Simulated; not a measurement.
# Ti3C2: what a guessed cell relaxes into, part 4 of 4

The task: take a trial cell of Ti3C2 to zero force and stress.

DFT PBE, scalar-relativistic, plane waves, PAW.

## Step 8: Second relaxation, mesh chosen anew

input.yaml

```yaml
crystal:
  lattice:
    - [2.6590636822, 0.0, 0.0]
    - [0.0, 4.3353214909, 0.0]
    - [0.0, 0.0, 7.7302843837]
  atoms:
    - { symbol: Ti, position: [0.5, 0.5, 0.6461235458], spin: 0.39 }
    - { symbol: Ti, position: [0.5, 0.5, 0.3538764542], spin: 0.39 }
    - { symbol: Ti, position: [0.5, 0.5, 0.0] }
    - { symbol: C, position: [0.7472026226, 0.0, 0.0] }
    - { symbol: C, position: [0.2527973774, 0.0, 0.0] }
basis:
  ecutwfc: 420
kpoints:
  mp_grid: { grid: [14, 10, 6] }
hamiltonian:
  xc: pbe
scf:
  occupations: { method: gaussian, width: 0.1 }
output:
  forces: true
  stress: true
  eigenvalues: true
  populations: true
magnetization:
  spin_polarized: true
relax:
  adjacent_minimum: "off"
  f_tol: 0.01
  max_steps: 80
  cell: { stress_tol: 0.05 }
```

Run with:

```console
$ dft run input.yaml --threads 1 --pin off --max-ram 2560MiB --backend cpu --events-out ev --progress --plain --runs-dir out
```

Standard output:

```text
Warning: RAYON_NUM_THREADS=1 ignored (pool sized by the plan → 1); use --threads N
Engine: dft, x86_64-unknown-linux-gnu
Pseudopotentials: kind: paw
Pseudopotential: Ti, paw, valence charge 12, recommended cutoff 420 eV (normal), Ti.paw
Pseudopotential: C, paw, valence charge 4, recommended cutoff 420 eV (normal), C.paw
Functional definition: PBE
  parameter kappa = 0.804
  parameter beta = 0.06672455060314922
  exchange = pbe_x(kappa = kappa, mu = beta*pi^2/3)
  correlation = pbe_c(beta = beta)
Crystal: 5 atoms, lattice volume = 89.114 Å³
Basis set: ecut = 420 eV, 1767 PW (Γ), exchange–correlation on 36×60×108 points (8 copies of the dense FFT grid, shifted against one another)
Bands: 28, of which v1, the nominal top of the filled ones, is band 22 counted from 1 (21 counted from 0)
Symmetry: 8 space group operations
Space group: Pmmm (ITA 47), of the structure as read, at distance tolerance 4.5e-5 Å
Magnetic group: BNS 47.249 (UNI 347), of the structure as read, at distance tolerance 4.5e-5 Å
k-points: 192 of 840
Non-local potential: Ti, projectors of the file, l = 0: 3, l = 1: 2, l = 2: 3, l = 3: 1
Non-local potential: C, projectors of the file, l = 0: 2, l = 1: 2, l = 2: 1
PAW form: soft (Blöchl's): semilocal exchange-correlation on the pseudo side does not see the compensation charge
PAW one-centre angular grid: Ti, 590 points (default); XC on 64 Gauss nodes
PAW one-centre angular grid: C, 110 points (default); XC on 64 Gauss nodes
Initial density: superposition of atomic densities (chi_scale 0.1, normalization cell, long waves kept (reshape's long-wave potential 0.76 eV rms))
Starting moments: Σ|m| = 0.78 μB on 2 of 5 sites
Initial wavefunctions: pseudopotential atomic-orbital guess
Functional: x = pbe(κ = 0.804, μ = 0.2195149727645171), c = pbe(β = 0.06672455060314922)
SCF iter   1: F=—  HF=-7993.347463 eV  |F-HF|=—  |Δ(HF+E_count)|=         —  Δρ=5.09e-2 (↑5.09e-2 ↓5.06e-2)  dr2=3.92e1  dr2_m=8.51e-3  M=0.718 μB ∫|m|=0.815 μB  β_m=0.30  ethr=3.10e-3  ⟨swp⟩=5.2  Hψ=44141  notcnv=0
Mixer restart at iter 1: flushing history
preconditioner: auto → Kerker (q_TF=auto, 2.426 Å⁻¹)  [metal: Δε(μ)=0.001 eV  Ē_g=5.945 eV  σ=0.100 eV  W_gap=0.01  n_scr=16 (ndim 8)  ℏωp=17.6 eV  f_vac=0.000  D(μ)=5.85/eV (n_scr^D=66)]
spin=Collinear: Kerker preconditioning applied to the charge; magnetization (m = ρ↑ − ρ↓) channel mixes plain (no charge-response kernel on spin).
SCF iter   2: F=—  HF=-7996.208657 eV  |F-HF|=—  |Δ(HF+E_count)|=    2.86e0  Δρ=3.09e-2 (↑3.09e-2 ↓3.08e-2)  dr2=1.47e1  dr2_m=7.36e-3  M=0.749 μB ∫|m|=0.811 μB  β_m=0.45  ethr=3.10e-3  ⟨swp⟩=3.3  Hψ=21441  notcnv=0  defer=271
SCF iter   3: F=—  HF=-7995.310048 eV  |F-HF|=—  |Δ(HF+E_count)|=   8.99e-1  Δρ=1.93e-2 (↑1.93e-2 ↓1.89e-2)  dr2=6.90e0  dr2_m=2.76e-3  M=0.759 μB ∫|m|=0.849 μB  β_m=0.47  ethr=3.10e-3  ⟨swp⟩=3.0  Hψ=19944  notcnv=0  defer=183
SCF iter   4: F=—  HF=-7994.218148 eV  |F-HF|=—  |Δ(HF+E_count)|=    1.09e0  Δρ=9.79e-3 (↑9.76e-3 ↓9.79e-3)  dr2=4.93e-1  dr2_m=3.59e-4  M=0.806 μB ∫|m|=0.883 μB  β_m=0.59  ethr=3.10e-3  ⟨swp⟩=2.9  Hψ=18880  notcnv=0  defer=178
SCF iter   5: F=—  HF=-7994.460993 eV  |F-HF|=—  |Δ(HF+E_count)|=   2.43e-1  Δρ=5.83e-3 (↑5.45e-3 ↓5.83e-3)  dr2=2.06e-1  dr2_m=1.81e-4  M=0.827 μB ∫|m|=0.910 μB  β_m=0.71  ethr=1.12e-3  ⟨swp⟩=2.4  Hψ=16107  notcnv=0  defer=178
SCF iter   6: F=—  HF=-7994.534212 eV  |F-HF|=—  |Δ(HF+E_count)|=         —  Δρ=2.39e-3 (↑2.39e-3 ↓2.20e-3)  dr2=1.62e-2  dr2_m=2.23e-3  M=0.925 μB ∫|m|=1.016 μB  β_m=0.71  ethr=4.69e-4  ⟨swp⟩=2.6  Hψ=15781  notcnv=0  defer=178
Mixer restart at iter 6: flushing history
SCF iter   7: F=—  HF=-7994.538269 eV  |F-HF|=—  |Δ(HF+E_count)|=   4.06e-3  Δρ=1.74e-3 (↑1.74e-3 ↓1.26e-3)  dr2=1.07e-2  dr2_m=1.10e-3  M=0.961 μB ∫|m|=1.062 μB  β_m=0.80  ethr=3.68e-5  ⟨swp⟩=1.3  Hψ=13879  notcnv=0  defer=144
SCF iter   8: F=—  HF=-7994.538545 eV  |F-HF|=—  |Δ(HF+E_count)|=   2.77e-4  Δρ=1.44e-3 (↑1.01e-3 ↓1.44e-3)  dr2=1.03e-2  dr2_m=5.95e-5  M=1.003 μB ∫|m|=1.124 μB  β_m=0.74  ethr=2.43e-5  ⟨swp⟩=2.0  Hψ=14293  notcnv=0  defer=155
SCF iter   9: F=—  HF=-7994.539440 eV  |F-HF|=—  |Δ(HF+E_count)|=   8.94e-4  Δρ=6.05e-4 (↑6.05e-4 ↓4.19e-4)  dr2=1.30e-3  dr2_m=6.62e-5  M=1.023 μB ∫|m|=1.152 μB  β_m=0.73  ethr=2.35e-5  ⟨swp⟩=2.0  Hψ=13569  notcnv=0  defer=149
SCF iter  10: F=—  HF=-7994.539646 eV  |F-HF|=—  |Δ(HF+E_count)|=   2.07e-4  Δρ=4.56e-4 (↑1.60e-4 ↓4.56e-4)  dr2=8.07e-4  dr2_m=2.89e-5  M=1.031 μB ∫|m|=1.168 μB  β_m=0.80  ethr=2.96e-6  ⟨swp⟩=2.0  Hψ=13792  notcnv=0  defer=148
SCF iter  11: F=—  HF=-7994.539714 eV  |F-HF|=—  |Δ(HF+E_count)|=   6.73e-5  Δρ=3.39e-4 (↑1.26e-4 ↓3.39e-4)  dr2=4.58e-4  dr2_m=1.12e-5  M=1.036 μB ∫|m|=1.180 μB  β_m=0.79  ethr=1.83e-6  ⟨swp⟩=1.3  Hψ=11074  notcnv=0  defer=152
SCF iter  12: F=—  HF=-7994.539736 eV  |F-HF|=—  |Δ(HF+E_count)|=   2.20e-5  Δρ=8.65e-5 (↑5.45e-5 ↓8.65e-5)  dr2=3.99e-6  dr2_m=3.81e-6  M=1.042 μB ∫|m|=1.192 μB  β_m=0.90  ethr=1.04e-6  ⟨swp⟩=1.9  Hψ=12274  notcnv=0  defer=148
SCF iter  13: F=—  HF=-7994.539681 eV  |F-HF|=—  |Δ(HF+E_count)|=   5.46e-5  Δρ=3.40e-5 (↑3.40e-5 ↓3.05e-5)  dr2=2.77e-7  dr2_m=8.03e-7  M=1.044 μB ∫|m|=1.198 μB  β_m=0.95  ethr=9.06e-9  ⟨swp⟩=2.5  Hψ=18943  notcnv=0  defer=148
SCF iter  14: F=—  HF=-7994.539682 eV  |F-HF|=—  |Δ(HF+E_count)|=   9.90e-7  Δρ=1.12e-5 (↑7.63e-6 ↓1.12e-5)  dr2=1.23e-7  dr2_m=5.87e-8  M=1.044 μB ∫|m|=1.201 μB  β_m=0.97  ethr=6.30e-10  ⟨swp⟩=3.0  Hψ=21218  notcnv=0  defer=148
SCF iter  15: F=—  HF=-7994.539682 eV  |F-HF|=—  |Δ(HF+E_count)|=   1.05e-7  Δρ=4.50e-6 (↑2.24e-6 ↓4.50e-6)  dr2=7.09e-8  dr2_m=2.47e-9  M=1.045 μB ∫|m|=1.202 μB  β_m=0.99  ethr=2.80e-10  ⟨swp⟩=2.2  Hψ=18542  notcnv=0  defer=148
iter 16 did not close the SCF: its close was put off until two iterations running show no level that it waits for move by more than its bar (scf_convergence_deferred on its scf_iter line)
SCF iter  16: F=-7994.539682 eV  HF=-7994.539682 eV  |F-HF|=1.08e-8  |Δ(HF+E_count)|=   1.55e-8  Δρ=1.25e-6 (↑8.85e-7 ↓1.25e-6)  dr2=1.28e-8  dr2_m=6.53e-11  M=1.045 μB ∫|m|=1.202 μB  β_m=0.99  ethr=1.61e-10  ⟨swp⟩=5.1  Hψ=39290  notcnv=0
iter 17 did not close the SCF: its close was put off until two iterations running show no level that it waits for move by more than its bar (scf_convergence_deferred on its scf_iter line)
SCF iter  17: F=-7994.539682 eV  HF=-7994.539682 eV  |F-HF|=4.14e-10  |Δ(HF+E_count)|=  2.92e-10  Δρ=2.86e-7 (↑2.30e-7 ↓2.86e-7)  dr2=5.69e-10  dr2_m=5.35e-12  M=1.045 μB ∫|m|=1.202 μB  β_m=1.00  ethr=2.91e-11  ⟨swp⟩=1.7  Hψ=24738  notcnv=0
SCF iter  18: F=-7994.539682 eV  HF=-7994.539682 eV  |F-HF|=1.61e-10  |Δ(HF+E_count)|=  4.55e-11  Δρ=1.41e-7 (↑1.41e-7 ↓1.24e-7)  dr2=1.81e-10  dr2_m=5.58e-13  M=1.045 μB ∫|m|=1.202 μB  ethr=1.29e-12  ⟨swp⟩=1.0  Hψ=24437  notcnv=0
the search or the solves at the SCF's close seem to have found levels that the self-consistency loop had missed (the run counts 3). By its estimate they hold under 1e-12 electrons; where the run keeps them, the occupations were computed again with them
SCF 1 converged in 18 iterations: F = -7994.539682 eV  dr2 = 1.81e-10
relax step   1: F+E_penalty+E_count = -7994.53968216 eV  Δ(F+E_penalty+E_count) = +0.000e0 eV  max|allowed force component| = 8.830e-3 eV/Å  Δτ_max = 0.0000 Å  P = -0.019 GPa  Ω = 89.114 Å³  (18 SCF iters, dr2 threshold 1.00e-7 eV, accepted)
Initial density: handed on by an earlier stage of this run
Starting moments: Σ|m| = 0.78 μB on 2 of 5 sites; this step starts from the density that it was given
Initial wavefunctions: pseudopotential atomic-orbital guess (no wavefunctions were taken with the density)
iter 1 solved again at ethr=2.66e-8 eV; its pass at ethr=3.10e-3 eV (dr2=1.17e-5 eV) is discarded
SCF iter   1: F=—  HF=-7994.539683 eV  |F-HF|=—  |Δ(HF+E_count)|=         —  Δρ=1.99e-7 (↑1.94e-7 ↓1.99e-7)  dr2=7.14e-11  dr2_m=2.26e-12  M=1.045 μB ∫|m|=1.202 μB  β_m=0.65  ethr=2.66e-8  ⟨swp⟩=4.4  Hψ=76310  notcnv=0
eigensolver tolerance schedule: the retry pair's looser diagonalisation over-reported the residual by 163708.32 of it (diagonalisation noise at an unbounded share of the residual, at the tolerance the schedule requests for it); recorded, not acted on — ethr = c·dr2/N_el stays at c = 1.0e-1
preconditioner: auto → Kerker (q_TF=auto, 2.013 Å⁻¹)  [metal: Δε(μ)=0.005 eV  Ē_g=5.171 eV  σ=0.100 eV  W_gap=0.03  n_scr=10 (ndim 8)  ℏωp=17.1 eV  f_vac=0.000  D(μ)=4.59/eV (n_scr^D=48)]
spin=Collinear: Kerker preconditioning applied to the charge; magnetization (m = ρ↑ − ρ↓) channel mixes plain (no charge-response kernel on spin).
SCF iter   2: F=—  HF=-7994.539682 eV  |F-HF|=—  |Δ(HF+E_count)|=   4.66e-7  Δρ=1.59e-7 (↑1.59e-7 ↓1.36e-7)  dr2=4.77e-11  dr2_m=8.07e-13  M=1.045 μB ∫|m|=1.202 μB  β_m=0.37  ethr=1.00e-12  ⟨swp⟩=3.6  Hψ=25034  notcnv=0
SCF iter   3: F=-7994.539682 eV  HF=-7994.539682 eV  |F-HF|=2.36e-11  |Δ(HF+E_count)|=  1.00e-11  Δρ=9.19e-8 (↑9.19e-8 ↓8.04e-8)  dr2=3.28e-11  dr2_m=3.95e-13  M=1.045 μB ∫|m|=1.202 μB  ethr=1.00e-12  ⟨swp⟩=3.7  Hψ=35137  notcnv=0
SCF 2 converged in 3 iterations: F = -7994.539682 eV  dr2 = 3.28e-11
relax step   2: F+E_penalty+E_count = -7994.53968216 eV  Δ(F+E_penalty+E_count) = -1.355e-10 eV  max|allowed force component| = 8.829e-3 eV/Å  Δτ_max = 0.0000 Å  P = -0.019 GPa  Ω = 89.114 Å³  stress off target by 4.84e-2 GPa  SCF on the basis re-selected at this cell (its energy is not comparable with the rows above)  (3 SCF iters)
basis re-selected at this cell: Δ(F+E_penalty+E_count) = -1.355e-10 eV, ΔP = -0.000 GPa vs the last step (what re-selecting the basis moved, of the pressure what is left beyond the Pulay correction that the steps carried, after the strain that the cell walked since its last selection, with what the two solves' SCF thresholds leave and, on support functions, any second-order correction that the steps lacked; it is no measure of the basis error at this ecutwfc). This SCF's stress stands 4.84e-2 GPa from its target on what of the cell is left free (relax.cell.stress_tol is 5.00e-2 GPa) and its largest allowed force component is 8.83e-3 eV/Å (relax.f_tol is 1.00e-2 eV/Å): within both
SCF converged after 3 iterations
Magnetization: 1.0447 μB (22.5223 up, 21.4777 down)
Absolute magnetization: 1.2021 μB (∫|ρ↑−ρ↓|, with the PAW one-centre terms)
Spin contamination: 0.0526 ħ² per cell (⟨S²⟩ above its minimum at these occupations)
Per-site moments (μB) at R_I (Å): [(0.3571702530985359, 0.9319006654556047), (0.35717025309853584, 0.9319006654556047), (-0.055448093138111144, 0.9343678234926011), (0.004132926206046636, 0.5422952006177088), (0.004132926206046638, 0.5422952006177088)]
Free energy (F): -7994.539682 eV
Harris-Foulkes:  -7994.539682 eV  (|F-HF|=2.36e-11)
Internal energy: -7994.516709 eV  (E = F + TS)
E sigma→0 (E₀):  -7994.528196 eV
Entropy (-TS):   -0.022973 eV (-4.595 meV/atom)
Fermi energy:    8.828042 eV
--- Per-component energies (eV) ---
  E_band       = -644.480506
  E_kinetic    = 1002.409237
  E_local      = -3990.055503  (includes V_loc(G=0)·N_el)
  E_nonlocal   = 86.726554
  E_hartree    = 1635.196252
  E_xc         = -384.970197
  E_vxc        = -480.176592  (∫ρ·V_xc dr)
  E_paw        = -3346.214225  (= ΣΔE_a)
  E_vpaw       = -533.776938  (= ΣTr[D̂ρ^β])
  E_aug_tail   = 0.000382  (compensation charges beyond the density's cutoff)
  E_ewald      = -2997.609209
  E_smearing   = -0.022973  (= −TS)
  E_closure    = 0.000000  (closes the sum)
  Σ components = -7994.539682   (vs F -7994.539682, Δ=0.00e0)
--- Forces (eV/Å), atoms counted from 1 ---
  atom   1  Ti     0.00000000     0.00000000    -0.00097325
  atom   2  Ti     0.00000000     0.00000000     0.00097325
  atom   3  Ti     0.00000000     0.00000000     0.00000000
  atom   4  C      0.00882878     0.00000000     0.00000000
  atom   5  C     -0.00882878     0.00000000     0.00000000
  max |Σ_I F_I| component: 0.00e0 eV/Å
--- Stress (GPa, compression-positive) ---
       -0.048403       0.000000       0.000000
        0.000000      -0.001120       0.000000
        0.000000       0.000000      -0.008364
  P = ⅓ Tr σ = -0.0193 GPa (-0.193 kbar)
--- Band table (eV; the first three rows and the last of 384) ---
  k-point 0 ↑: bands = ["-48.2057", "-47.9521", "-47.9184", "-25.0029", "-24.6054", "-24.5213", "-24.4031", "-24.3046", "-23.9509", "-23.7889", "-23.6745", "-23.5645", "-9.3699", "-1.6987", "1.4155", "1.5430", "4.6433", "6.9026", "7.4102", "7.5264", "7.9542", "7.9965", "8.2611", "9.1712", "9.7169", "10.2151", "10.4270", "10.4987"]
  k-point 1 ↑: bands = ["-48.2049", "-47.9583", "-47.9130", "-25.0171", "-24.6035", "-24.5246", "-24.4017", "-24.2730", "-23.9506", "-23.7897", "-23.6740", "-23.5822", "-9.3698", "-1.6988", "1.4159", "1.5314", "4.7584", "6.6927", "7.4907", "7.5989", "7.7775", "7.9758", "8.5709", "8.9141", "9.5287", "10.4276", "10.4503", "10.6069"]
  k-point 2 ↑: bands = ["-48.2033", "-47.9677", "-47.9052", "-25.0430", "-24.5991", "-24.5316", "-24.3990", "-24.2079", "-23.9500", "-23.7912", "-23.6731", "-23.6219", "-9.3697", "-1.6987", "1.4168", "1.5089", "5.0644", "6.2579", "7.5801", "7.6295", "7.7867", "7.9801", "8.4985", "9.0021", "9.3120", "10.3729", "10.4290", "10.7847"]
  k-point 191 ↓: bands = ["-47.9060", "-47.6908", "-47.4154", "-24.5370", "-24.5282", "-24.4664", "-24.4612", "-24.2387", "-24.0850", "-24.0728", "-23.8934", "-23.0987", "-6.2874", "-6.0454", "4.0618", "5.5118", "5.6983", "6.5145", "6.6951", "8.1329", "8.4413", "8.7484", "8.9656", "9.1484", "9.3106", "9.4222", "9.8223", "10.9584"]
--- Relaxed structure (1 steps of the walk, 1 accepted, 1 SCFs on fresh bases) ---
  F+E_penalty+E_count = -7994.53968216 eV   max|allowed force component| = 8.829e-3 eV/Å   (the final SCF, on the basis selected at the relaxed cell)
  cell:  # Å, volume = 89.1139 Å³
    - [2.6590636822, 0.0, 0.0]
    - [0.0, 4.3353214909, 0.0]
    - [0.0, 0.0, 7.7302843837]
  atoms:
    - { symbol: Ti, position: [0.5, 0.5, 0.6461235458] }
    - { symbol: Ti, position: [0.5, 0.5, 0.3538764542] }
    - { symbol: Ti, position: [0.5, 0.5, 0.0] }
    - { symbol: C, position: [0.7472026226, 0.0, 0.0] }
    - { symbol: C, position: [0.2527973774, 0.0, 0.0] }
--- Löwdin populations: 5 sites ---
  site symbol       q [e]    m [muB]
     0     Ti     11.8088     0.5400
     1     Ti     11.8088     0.5400
     2     Ti     11.5641    -0.0784
     3      C      4.2039     0.0068
     4      C      4.2039     0.0068
  spilling = 0.009329 (of n_electrons = 44.000000)
```

It took 63 s on 1 thread of AMD EPYC 9R45 (Zen 5), shared host; peak memory 0.94 GiB.

The steps of the relaxation:

| step | energy from step 1 (eV/cell) | largest force component (eV/Å) | pressure (GPa) | volume (Å³) |
| --- | --- | --- | --- | --- |
| 1 | 0.0000 | 0.0088 | -0.02 | 89.11 |
| 2 | 0.0000 | 0.0088 | -0.02 | 89.11 |

Step 1 is the start. Step 2 repeats the geometry before it on a plane-wave basis chosen anew for that cell, so its energy need not be comparable with the rows above.

|  | before | after | change |
| --- | --- | --- | --- |
| a (Å) | 2.659 | 2.659 | 0.0 % |
| b (Å) | 4.335 | 4.335 | 0.0 % |
| c (Å) | 7.730 | 7.730 | 0.0 % |
| volume (Å³/atom) | 17.82 | 17.82 | 0.0 % |
| shortest distance (Å) | 1.315 | 1.315 | 0.0 % |
| space group (0.01 Å) | Pmmm | Pmmm | same |

The run keeps the 8 symmetry operations of the start, so it could not have lowered the symmetry.

By site:

```csv
atom,moment in the atom's sphere (μB),Löwdin electrons
Ti1,0.36,11.81
Ti2,0.36,11.81
Ti3,-0.06,11.56
C4,0.00,4.20
C5,0.00,4.20
```

The Löwdin counts miss 0.41 of the 44 electrons, which the atomic orbitals do not span, so they are no charges.

## Step 9: What came out

What follows sums up all 4 parts. Changes of volume or cell count from the first structure of part 1.

| quantity | value |
| --- | --- |
| symmetry at the end (tolerance 0.05 Å) | space group Pmmm (No. 47) |
| conventional cell | a = 2.659 Å, b = 4.335 Å, c = 7.730 Å, α = 90.00°, β = 90.00°, γ = 90.00° |
| volume | 17.82 Å³/atom |
| energy over the elements | +1.27 eV/atom |
| gap on the mesh | none (metal) |
| total moment | 1.04 μB/cell |

**Reading.** The space group Pmmm (No. 47) is kept, and the volume per atom grows by 27.9 % from the first guess. With a positive formation energy it can't be a ground state. No finished test with a distortion of lower symmetry is shown, so the end may be a saddle point. Other magnetic orders were not searched.
